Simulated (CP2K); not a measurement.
**One shape, several levels: triplet C2H7NSi**

Wanted: a comparison of 4 runs (AM1, PM3, PM6, GFN1-xTB) of triplet C2H7NSi. 

Program for the calculation: CP2K 2026.2.

2 further runs of the same task are left out: 1 that didn't finish, 1 set aside as unsound or not needed. Runs told in other sessions of the task aren't counted.

## (1) The structure to begin with

C2H7NSi has 11 atoms, charge 0, and is taken as a triplet. SMILES of the parent species: `C=NC[SiH3]`. The coordinates come from a PBE0-D4/def2-TZVP relaxation. That shape belongs to the parent species and isn't relaxed for this state.

Bond lengths: C1–N2 1.259 Å, N2–C3 1.436 Å, C3–Si4 1.892 Å, C1–H5 1.089 Å, C1–H6 1.099 Å, C3–H7 1.095 Å, C3–H8 1.102 Å, Si4–H9 1.487 Å, Si4–H10 1.484 Å, Si4–H11 1.488 Å. Some angles: C1–N2–C3 118.6°, N2–C3–Si4 109.5°, N2–C1–H5 119.2°, N2–C1–H6 123.3°, N2–C3–H7 109.0°, N2–C3–H8 113.6°, Si4–C3–H7 106.9°, Si4–C3–H8 109.5°, C3–Si4–H9 109.5°, C3–Si4–H10 110.5°.

## (2) A single-point energy at AM1 (run 1)

gas.inp

```
&global
    project gas
    run_type ENERGY
    print_level MEDIUM
&end global

&force_eval
    method QUICKSTEP
    &dft
        multiplicity 3
        uks T
        &qs
            method AM1
            eps_default 1.0E-10
            &se
                &coulomb
                    cutoff [angstrom] 50
                    rc_range [angstrom] 0
                &end coulomb
                &exchange
                    cutoff [angstrom] 50
                    rc_range [angstrom] 0
                &end exchange
            &end se
        &end qs
        &poisson
            periodic NONE
            poisson_solver ANALYTIC
        &end poisson
        &scf
            scf_guess ATOMIC
            eps_scf 1.0E-07
            max_scf 50
            &ot
                minimizer DIIS
                preconditioner FULL_SINGLE_INVERSE
            &end ot
            &outer_scf
                eps_scf 1.0E-07
                max_scf 8
            &end outer_scf
        &end scf
        &print
            &moments
                periodic F
                reference COM
                max_moment 1
            &end moments
            &mo_cubes
                nlumo 5
                nhomo -1
                write_cube F
            &end mo_cubes
            &hirshfeld OFF
            &end hirshfeld
        &end print
    &end dft
    &subsys
        &cell
            abc 18.9 21.2 19.3
            periodic NONE
        &end cell
        &coord
            C      8.518750    12.327600    10.268900
            N      8.159550    11.171400     9.923000
            C      8.859150    10.041300    10.467600
            Si     9.864450     9.200900     9.102300
            H      8.012250    13.191800     9.841800
            H      9.325050    12.517300    10.991600
            H      8.128250     9.306900    10.822900
            H      9.523350    10.296600    11.309500
            H     10.887750    10.147000     8.585100
            H      8.978350     8.775300     7.990500
            H     10.548050     8.008200     9.672600
        &end coord
    &end subsys
&end force_eval
```

Launch:

```sh
$ OMP_NUM_THREADS=1 cp2k.psmp -i gas.inp > gas.out 2>&1
```

The program printed:

```text
CP2K| version string:                                       CP2K version 2026.2
[...]
 GLOBAL| Method name                                                        CP2K
[...]
 GLOBAL| Run type                                                         ENERGY
[...]
                             - Atoms:                                         11
[...]
                             - Spherical basis functions:                     23
[...]
 Number of electrons:                                                         13
[...]
     1 OT DIIS     0.80E-01    0.0     0.15671648       -18.9963066974 -1.90E+01
[...]
    48 OT DIIS     0.80E-01    0.0     0.00000009       -23.4969006384 -2.49E-13
  *** SCF run converged in    48 steps ***
  Core-core repulsion energy [eV]:                           1463.11650891915883
  Core Hamiltonian energy [eV]:                              -973.66689849446811
  Two-electron integral energy [eV]:                        -2257.66558627025825
  Electronic energy [eV]:                                   -2102.49969162959724
  Total energy [eV]:                                         -639.38318271043840
  Atomic reference energy [eV]:                               643.05291731010720
  Heat of formation [kcal/mol]:                                84.62609697094757
[...]
 SE_DIPOLE| Moment [Debye]         -0.93745965       0.88047040      -0.71856089
 SE_DIPOLE| Derivative [a.u.]       0.00000000       0.00000000       0.00000000
 *** WARNING in qs_scf_post_se.F:140 :: Printing of MO cube files not ***
 *** implemented for Semi-Empirical method.                           ***
 ENERGY| Total FORCE_EVAL ( QS ) energy [hartree]            -23.496900638384318
[...]
```

Run time: 1.5 s. Hardware: 1 thread of Arm Neoverse V2, shared host.

## (3) A single-point energy at PM3 (run 2)

qs.inp

```
&GLOBAL
   PROJECT qs
   RUN_TYPE ENERGY
   PRINT_LEVEL MEDIUM
&END

&FORCE_EVAL
   METHOD QUICKSTEP
   &DFT
      MULTIPLICITY 3
      UKS T
      &QS
         METHOD PM3
         EPS_DEFAULT 1.0E-10
         &SE
            &COULOMB
               CUTOFF [angstrom] 50
               RC_RANGE [angstrom] 0
            &END
            &EXCHANGE
               CUTOFF [angstrom] 50
               RC_RANGE [angstrom] 0
            &END
         &END
      &END
      &POISSON
         PERIODIC NONE
         POISSON_SOLVER ANALYTIC
      &END
      &SCF
         SCF_GUESS ATOMIC
         EPS_SCF 1.0E-06
         MAX_SCF 40
         &OT
            MINIMIZER CG
            PRECONDITIONER FULL_SINGLE_INVERSE
         &END
         &OUTER_SCF
            EPS_SCF 1.0E-06
            MAX_SCF 10
         &END
      &END
      &PRINT
         &MOMENTS
            PERIODIC F
            REFERENCE COM
            MAX_MOMENT 1
         &END
         &MO_CUBES
            NLUMO 3
            NHOMO -1
            WRITE_CUBE F
         &END
         &HIRSHFELD OFF
         &END
      &END
   &END
   &SUBSYS
      &CELL
         ABC 12.9 15.2 13.3
         PERIODIC NONE
      &END
      &COORD
         C     -0.639400     1.869300     0.363900
         N     -0.998600     0.713100     0.018000
         C     -0.299000    -0.417000     0.562600
         Si     0.706300    -1.257400    -0.802700
         H     -1.145900     2.733500    -0.063200
         H      0.166900     2.059000     1.086600
         H     -1.029900    -1.151400     0.917900
         H      0.365200    -0.161700     1.404500
         H      1.729600    -0.311300    -1.319900
         H     -0.179800    -1.683000    -1.914500
         H      1.389900    -2.450100    -0.232400
      &END
      &TOPOLOGY
         &CENTER_COORDINATES
         &END
      &END
   &END
&END
```

Launch:

```sh
$ OMP_NUM_THREADS=1 cp2k.psmp qs.inp > qs.out
```

The program printed:

```text
CP2K| version string:                                       CP2K version 2026.2
[...]
 GLOBAL| Method name                                                        CP2K
[...]
 GLOBAL| Run type                                                         ENERGY
[...]
                             - Atoms:                                         11
[...]
                             - Spherical basis functions:                     23
[...]
 Number of electrons:                                                         13
[...]
     1 OT CG       0.80E-01    0.0     0.15210347       -16.7483566582 -1.67E+01
[...]
    24 OT CG       0.53E+00    0.0     0.00000081       -21.1587930120 -2.47E-10
  *** SCF run converged in    24 steps ***
  Core-core repulsion energy [eV]:                           1391.40959697961148
  Core Hamiltonian energy [eV]:                              -856.55640643982019
  Two-electron integral energy [eV]:                        -2221.22645826106464
  Electronic energy [eV]:                                   -1967.16963557035228
  Total energy [eV]:                                         -575.76003859074092
  Atomic reference energy [eV]:                               579.61192581010710
  Heat of formation [kcal/mol]:                                88.82663650299337
[...]
 SE_DIPOLE| Moment [Debye]         -0.33603309       0.91843583      -0.43188559
 SE_DIPOLE| Derivative [a.u.]       0.00000000       0.00000000       0.00000000
 *** WARNING in qs_scf_post_se.F:140 :: Printing of MO cube files not ***
 *** implemented for Semi-Empirical method.                           ***
 ENERGY| Total FORCE_EVAL ( QS ) energy [hartree]            -21.158793011992206
[...]
```

Wall time 1.3 s (1 thread of Arm Neoverse V2, shared host).

## (4) The energy at PM6 (run 3)

run.inp

```
&GLOBAL
    PROJECT_NAME run
    RUN_TYPE ENERGY
    PRINT_LEVEL MEDIUM
&END GLOBAL

&FORCE_EVAL
    METHOD QUICKSTEP
    &DFT
        MULTIPLICITY 3
        UKS T
        ! Quickstep
        &QS
            METHOD PM6
            EPS_DEFAULT 1.0E-10
            &SE
                &COULOMB
                    CUTOFF [angstrom] 50
                    RC_RANGE [angstrom] 0
                &END COULOMB
                &EXCHANGE
                    CUTOFF [angstrom] 50
                    RC_RANGE [angstrom] 0
                &END EXCHANGE
            &END SE
        &END QS
        ! no periodic images
        &POISSON
            PERIODIC NONE
            POISSON_SOLVER ANALYTIC
        &END POISSON
        &SCF
            SCF_GUESS ATOMIC
            EPS_SCF 1.0E-06
            MAX_SCF 30
            &OT
                MINIMIZER DIIS
                PRECONDITIONER FULL_SINGLE_INVERSE
            &END OT
            &OUTER_SCF
                EPS_SCF 1.0E-06
                MAX_SCF 5
            &END OUTER_SCF
        &END SCF
        &PRINT
            &MOMENTS
                PERIODIC F
                REFERENCE COM
                MAX_MOMENT 1
            &END MOMENTS
            &MO_CUBES
                NLUMO 1
                NHOMO -1
                WRITE_CUBE F
            &END MO_CUBES
            &HIRSHFELD OFF
            &END HIRSHFELD
        &END PRINT
    &END DFT
    ! atoms, cell and kinds
    &SUBSYS
        ! box in angstrom
        &CELL
            ABC 14.9 17.2 15.3
            PERIODIC NONE
        &END CELL
        &COORD
            C     -0.639400     1.869300     0.363900
            N     -0.998600     0.713100     0.018000
            C     -0.299000    -0.417000     0.562600
            Si     0.706300    -1.257400    -0.802700
            H     -1.145900     2.733500    -0.063200
            H      0.166900     2.059000     1.086600
            H     -1.029900    -1.151400     0.917900
            H      0.365200    -0.161700     1.404500
            H      1.729600    -0.311300    -1.319900
            H     -0.179800    -1.683000    -1.914500
            H      1.389900    -2.450100    -0.232400
        &END COORD
        &TOPOLOGY
            &CENTER_COORDINATES
            &END CENTER_COORDINATES
        &END TOPOLOGY
    &END SUBSYS
&END FORCE_EVAL
```

Launch:

```sh
$ OMP_NUM_THREADS=1 cp2k.psmp -i run.inp -o run.out
```

The program printed:

```text
CP2K| version string:                                       CP2K version 2026.2
[...]
 GLOBAL| Method name                                                        CP2K
[...]
 GLOBAL| Run type                                                         ENERGY
[...]
                             - Atoms:                                         11
[...]
                             - Spherical basis functions:                     28
[...]
 Number of electrons:                                                         13
[...]
     1 OT DIIS     0.80E-01    0.0     0.12915470       -16.7175447849 -1.67E+01
[...]
    18 OT DIIS     0.80E-01    0.0     0.00000098       -21.6500726184 -3.24E-10
  *** SCF run converged in    18 steps ***
  Core-core repulsion energy [eV]:                           1434.35325374868808
  Core Hamiltonian energy [eV]:                              -920.95689597903754
  Two-electron integral energy [eV]:                        -2205.04958862215926
  Electronic energy [eV]:                                   -2023.48169029011729
  Total energy [eV]:                                         -589.12843654142910
  Atomic reference energy [eV]:                               592.74843331010720
  Heat of formation [kcal/mol]:                                83.47911524945586
[...]
 SE_DIPOLE| Moment [Debye]         -0.83887314       1.82213200      -0.54342574
 SE_DIPOLE| Derivative [a.u.]       0.00000000       0.00000000       0.00000000
 *** WARNING in qs_scf_post_se.F:140 :: Printing of MO cube files not ***
 *** implemented for Semi-Empirical method.                           ***
 ENERGY| Total FORCE_EVAL ( QS ) energy [hartree]            -21.650072618393672
[...]
```

Run time: 1.1 s. Hardware: 1 thread of Arm Neoverse V2, shared host.

## (5) A single-point energy at GFN1-xTB (run 4)

molecule.inp

```
&GLOBAL
    PROJECT_NAME molecule
    RUN_TYPE ENERGY
    PRINT_LEVEL MEDIUM
&END GLOBAL

&FORCE_EVAL
    METHOD Quickstep
    &DFT
        CHARGE 0
        MULTIPLICITY 3
        UKS T
        &QS
            METHOD XTB
            EPS_DEFAULT 1.0E-10
            &XTB
                GFN_TYPE 1
                CHECK_ATOMIC_CHARGES F
            &END XTB
        &END QS
        &POISSON
            PERIODIC NONE
            POISSON_SOLVER ANALYTIC
        &END POISSON
        &SCF
            SCF_GUESS ATOMIC
            EPS_SCF 1.0E-06
            MAX_SCF 100
            &DIAGONALIZATION
                ALGORITHM STANDARD
            &END DIAGONALIZATION
            &MIXING
                METHOD BROYDEN_MIXING
                ALPHA 0.3
                NBUFFER 8
            &END MIXING
        &END SCF
        &PRINT
            &MOMENTS
                PERIODIC F
                REFERENCE COM
                MAX_MOMENT 1
            &END MOMENTS
            &MO ON
                ENERGIES T
                OCCUPATION_NUMBERS T
                NDIGITS 6
                &EACH
                    QS_SCF 0
                &END EACH
                ADD_LAST NUMERIC
            &END MO
            &HIRSHFELD OFF
            &END HIRSHFELD
        &END PRINT
    &END DFT
    &SUBSYS
        &CELL
            ABC [angstrom] 12.9 15.2 13.3
            PERIODIC NONE
        &END CELL
        &COORD
            C      5.518750     9.327600     7.268900
            N      5.159550     8.171400     6.923000
            C      5.859150     7.041300     7.467600
            Si     6.864450     6.200900     6.102300
            H      5.012250    10.191800     6.841800
            H      6.325050     9.517300     7.991600
            H      5.128250     6.306900     7.822900
            H      6.523350     7.296600     8.309500
            H      7.887750     7.147000     5.585100
            H      5.978350     5.775300     4.990500
            H      7.548050     5.008200     6.672600
        &END COORD
    &END SUBSYS
&END FORCE_EVAL
```

Launch:

```sh
$ OMP_NUM_THREADS=1 cp2k.psmp -i molecule.inp > molecule.out 2>&1
```

The program printed:

```text
CP2K| version string:                                       CP2K version 2026.2
[...]
 GLOBAL| Method name                                                        CP2K
[...]
 GLOBAL| Run type                                                         ENERGY
[...]
                             - Atoms:                                         11
[...]
                             - Spherical basis functions:                     35
[...]
 Number of electrons:                                                         13
[...]
     1 NoMix/Diag. 0.30E+00    0.0     0.77567374       -12.6829370429 -1.27E+01
[...]
    48 Broy./Diag. 0.30E+00    0.0     0.00000096       -12.8389799912  1.47E-06
  *** SCF run converged in    48 steps ***
[...]
 TB_DIPOLE| Moment [Debye]          0.67806024      -0.42540287       1.10749847
 TB_DIPOLE| Derivative [a.u.]       0.00000000       0.00000000       0.00000000
[...]
 ENERGY| Total FORCE_EVAL ( QS ) energy [hartree]            -12.838979991220461
[...]
```

Run time: 0.36 s. Hardware: 1 thread of Arm Neoverse V2, shared host.

## (6) All runs side by side

| run | level | SCF convergence threshold | iteration cap | energy (Eh) | dipole moment (D) | heat of formation (kcal/mol) | wall time |
| --- | --- | --- | --- | --- | --- | --- | --- |
| 1 | AM1 | 1e-07 | 50 | -23.496901 | 1.47 | 84.6 | 1.5 s |
| 2 | PM3 | 1e-06 | 40 | -21.158793 | 1.07 | 88.8 | 1.3 s |
| 3 | PM6 | 1e-06 | 30 | -21.650073 | 2.08 | 83.5 | 1.1 s |
| 4 | GFN1-xTB | 1e-06 | 100 | -12.838980 | 1.37 | – | 0.36 s |

## (7) Outcome

| quantity | value |
| --- | --- |
| run 4: total energy | -12.83898 Eh |
| run 4: dipole moment (from atomic charges alone) | 1.37 D |
| run 4: HOMO energy (highest over α and β) | -6.84 eV |
| run 4: dispersion energy | -8.93 kJ/mol |

The dipole moment (its size) runs from 1.07 D (PM3) to 2.08 D (PM6). Some of these are taken from atomic charges alone. Force-field and semi-empirical energies have zeros of their own, so their totals don't compare. All runs together took 4.2 s, the longest 1.5 s.
